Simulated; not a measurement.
# LiTiO2: the cost of one run

Program: an electronic-structure code. Level of theory: DFT PBE, scalar-relativistic, plane waves, PAW. These are calculated values, not measurements.

## 1. Starting point

Symmetry: P6/mmm, No. 191, hexagonal system. Conventional cell: a = 3.620 Å, b = 3.620 Å, c = 4.253 Å, α = 90.00°, β = 90.00°, γ = 120.00°. Li (site symmetry 6/mmm) is surrounded by 2 Ti at 2.13 Å. Around Ti (site symmetry 6/mmm) lie 6 O at 2.09 Å and 2 Li at 2.13 Å. Around O (site symmetry -6m2) lie 3 Ti at 2.09 Å and 3 O at 2.09 Å.

Coordinates:

```cif
data_structure
_symmetry_space_group_name_H-M 'P6/mmm'
_symmetry_Int_Tables_number 191
_cell_length_a 3.6197
_cell_length_b 3.6197
_cell_length_c 4.2526
_cell_angle_alpha 90.000
_cell_angle_beta 90.000
_cell_angle_gamma 120.000
_cell_volume 48.25
loop_
_atom_site_label
_atom_site_type_symbol
_atom_site_symmetry_multiplicity
_atom_site_Wyckoff_symbol
_atom_site_fract_x
_atom_site_fract_y
_atom_site_fract_z
_atom_site_occupancy
Li1 Li 1 a 0.00000 0.00000 0.00000 1
Ti1 Ti 1 b 0.00000 0.00000 0.50000 1
O1 O 2 d 0.33333 0.66667 0.50000 1
```

The cell is invented: random cell by space group and Wyckoff sites (P6/mmm, No. 191). The dimensions are guesses.

## 2. Probe: one point on a coarse mesh

Input file input.yaml:

```yaml
crystal:
  lattice:
    - [3.6196631, 0.0, 0.0]
    - [-1.80983155, 3.1347202, 0.0]
    - [0.0, 0.0, 4.25258145]
  atoms:
    - { symbol: Li, position: [0.0, 0.0, 0.0] }
    - { symbol: Ti, position: [0.0, 0.0, 0.5], spin: 1.0 }
    - { symbol: O, position: [0.33333333, 0.66666667, 0.5] }
    - { symbol: O, position: [0.66666667, 0.33333333, 0.5] }
basis:
  ecutwfc: 420
kpoints:
  mp_grid: { grid: [6, 6, 4] }
hamiltonian:
  xc: pbe
scf:
  occupations: { method: gaussian, width: 0.1 }
  lower_state_search: "off"
output:
  forces: true
  stress: true
  eigenvalues: true
  populations: true
magnetization:
  spin_polarized: true
```

Started as:

```sh
dft run input.yaml --threads 1 --pin off --max-ram 2560MiB --backend cpu --events-out ev --progress --plain --runs-dir out
```

Q: Estimate wall time and peak memory on 1 thread of AMD EPYC 7R32 (Zen 2), shared host.

About 4.2 s, with a peak of 0.35 GiB.
